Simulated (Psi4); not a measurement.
# SiH2Br− (SMILES [SiH2-]Br): PBE0/cc-pVTZ (sweep point 6)

Aim: the vertical electron affinity of SiH2Br− at PBE0/cc-pVTZ (sweep point 6), from 2 runs. 

The calculation is run with Psi4 1.11.

## Step 1: The system as given

SiH2Br−: 4 atoms, total charge -1, spin state singlet. As SMILES, `[SiH2-]Br`. Geometry: relaxed at GFN2-xTB.

Bond lengths: Si1–Br2 2.425 Å, Si1–H3 1.496 Å, Si1–H4 1.496 Å. Angles: Br2–Si1–H3 94.3°, Br2–Si1–H4 94.3°, H3–Si1–H4 98.4°.

## Step 2: The energy at PBE0/cc-pVTZ (sweep point 6)

calc.dat

```
memory 1.6 GB

molecule {
  -1 1
  Si    -0.191960    -0.343010    -0.619410
  Br     1.687710    -0.271360     0.911070
  H     -1.209900    -0.529990     0.461390
  H     -0.285850     1.144360    -0.753060
  symmetry c1
}

set {
  basis cc-pVTZ
  reference rks
  puream true
  scf_type pk
  dft_radial_points 99
  dft_spherical_points 590
}

energy_value = energy("pbe0")
print_variables()
```

Launch:

```console
$ psi4 -i calc.dat -o calc.out -n 1
```

calc.out, shortened:

```text
[...]
  Running in c1 symmetry.
[...]
  Nuclear repulsion =  129.644243422419237
[...]
  Multiplicity = 1
[...]
  Nalpha       = 26
  Nbeta        = 26
[...]
    Number of basis functions: 105
[...]
   @RKS iter   1: -2864.19922367599247   -1.55538e+00   1.15639e-02 ADIIS/DIIS
[...]
   @RKS iter   8: -2864.53949943634916   -2.88878e-08   4.50323e-07 DIIS
[...]
    Orbital Energies [Eh]
    ---------------------
    Doubly Occupied:
       1A   -483.042764     2A    -66.049227     3A    -62.442957
       4A    -56.215255     5A    -56.213747     6A    -56.213618
       7A     -8.558443     8A     -6.364557     9A     -6.359657
      10A     -6.359245    11A     -5.113909    12A     -3.450591
      13A     -3.446607    14A     -3.443968    15A     -2.451638
      16A     -2.450288    17A     -2.449958    18A     -2.445946
      19A     -2.445940    20A     -0.567637    21A     -0.314624
      22A     -0.154631    23A     -0.145670    24A     -0.110855
      25A     -0.094588    26A     -0.009042
[...]
  @RKS Final Energy: -2864.53949943634916
   => Energetics <=
    Nuclear Repulsion Energy =            129.6442434224192368
    One-Electron Energy =               -4255.0012462549075281
    Two-Electron Energy =                1345.8671299678312607
    DFT Exchange-Correlation Energy =     -85.0496265716920732
    Empirical Dispersion Energy =           0.0000000000000000
    VV10 Nonlocal Energy =                  0.0000000000000000
    Total Energy =                      -2864.5394994363491605
[...]
 Multipole Moments:
 ------------------------------------------------------------------------------------
     Multipole            Electronic (a.u.)      Nuclear  (a.u.)        Total (a.u.)
 ------------------------------------------------------------------------------------
 L = 1.  Multiply by 2.5417464519 to convert [e a0] to [Debye]
 Dipole X            :          9.1310719           -8.0548257            1.0762463
 Dipole Y            :         -0.9264883            1.0329072            0.1064189
 Dipole Z            :          5.6761843           -4.7099316            0.9662527
 Magnitude           :                                                    1.4502673
[...]
```

Wall time 98 s (1 thread of AMD EPYC 7R43 (Zen 3), shared host); peak memory 1.4 GiB.

## Step 3: Doublet [SiH2Br]2−

brh2si.in

```
memory 1.6 GB

molecule mol {
  -2 2
  Si    -0.191960    -0.343010    -0.619410
  Br     1.687710    -0.271360     0.911070
  H     -1.209900    -0.529990     0.461390
  H     -0.285850     1.144360    -0.753060
  symmetry c1
}

set {
  reference uks
  puream true
  scf_type pk
  dft_radial_points 99
  dft_spherical_points 590
  maxiter 150
}

energy_value, wavefunction = energy("pbe0/cc-pVTZ", return_wfn=True)
print_variables()
```

Launch:

```console
$ psi4 brh2si.in brh2si.out -n 1
```

brh2si.out, shortened:

```text
[...]
  Running in c1 symmetry.
[...]
  Nuclear repulsion =  129.644243422419237
[...]
  Multiplicity = 2
[...]
  Nalpha       = 27
  Nbeta        = 26
[...]
    Number of basis functions: 105
[...]
   @UKS iter   1: -2863.78496761579845   -1.14112e+00   1.24965e-02 ADIIS/DIIS
[...]
   @UKS iter   9: -2864.30960572714730   -2.08670e-08   6.24748e-07 DIIS
[...]
   @S^2 Observed:                7.541278821E-01
[...]
    Orbital Energies [Eh]
    ---------------------
    Alpha Occupied:
       1A   -482.840785     2A    -65.824118     3A    -62.241962
       4A    -56.013798     5A    -56.012698     6A    -56.012565
       7A     -8.358901     8A     -6.163723     9A     -6.160528
      10A     -6.160102    11A     -4.890603    12A     -3.227281
      13A     -3.223685    14A     -3.221445    15A     -2.251063
      16A     -2.250117    17A     -2.249777    18A     -2.247292
      19A     -2.247283    20A     -0.374302    21A     -0.113621
      22A      0.041497    23A      0.046147    24A      0.077030
      25A      0.095955    26A      0.187017    27A      0.291731
    Alpha Virtual:
[...]
  @UKS Final Energy: -2864.30960572714730
   => Energetics <=
    Nuclear Repulsion Energy =            129.6442434224192368
    One-Electron Energy =               -4265.3521189219000007
    Two-Electron Energy =                1356.6093323503155261
    DFT Exchange-Correlation Energy =     -85.2110625779819912
    Empirical Dispersion Energy =           0.0000000000000000
    VV10 Nonlocal Energy =                  0.0000000000000000
    Total Energy =                      -2864.3096057271473001
[...]
 Multipole Moments:
 ------------------------------------------------------------------------------------
     Multipole            Electronic (a.u.)      Nuclear  (a.u.)        Total (a.u.)
 ------------------------------------------------------------------------------------
 L = 1.  Multiply by 2.5417464519 to convert [e a0] to [Debye]
 Dipole X            :         10.9908354           -8.0548257            2.9360097
 Dipole Y            :         -0.9462012            1.0329072            0.0867060
 Dipole Z            :          7.0653891           -4.7099316            2.3554575
 Magnitude           :                                                    3.7650832
[...]
```

Run time: 2.1 min. Hardware: 1 thread of AMD EPYC 7R43 (Zen 3), shared host; peak memory 1.4 GiB.

## Step 4: Outcome

Level: PBE0/cc-pVTZ (sweep point 6).

| quantity | value |
| --- | --- |
| singlet SiH2Br−: total energy | -2864.53950 Eh |
| singlet SiH2Br−: HOMO energy | -0.25 eV |
| singlet SiH2Br−: LUMO energy | 4.62 eV |
| singlet SiH2Br−: HOMO–LUMO gap (to an unbound level, set by the basis) | 4.87 eV |
| doublet [SiH2Br]2−: total energy | -2864.30961 Eh |
| doublet [SiH2Br]2−: HOMO energy (highest over α and β) | 7.94 eV |
| doublet [SiH2Br]2−: LUMO energy (lowest over α and β) | 10.22 eV |
| doublet [SiH2Br]2−: ⟨S²⟩ | 0.754 |
| vertical electron affinity (to the doublet dianion) | -6.256 eV |

**Reading.** The dianion lies 6.26 eV (604 kJ/mol) above the anion: the electron isn't bound at this level, and such a value depends on the basis. Without diffuse functions anions come out too high. The HOMO (doublet [SiH2Br]2−) lies at positive energy, 7.94 eV; only total energies tell whether the electron is bound.
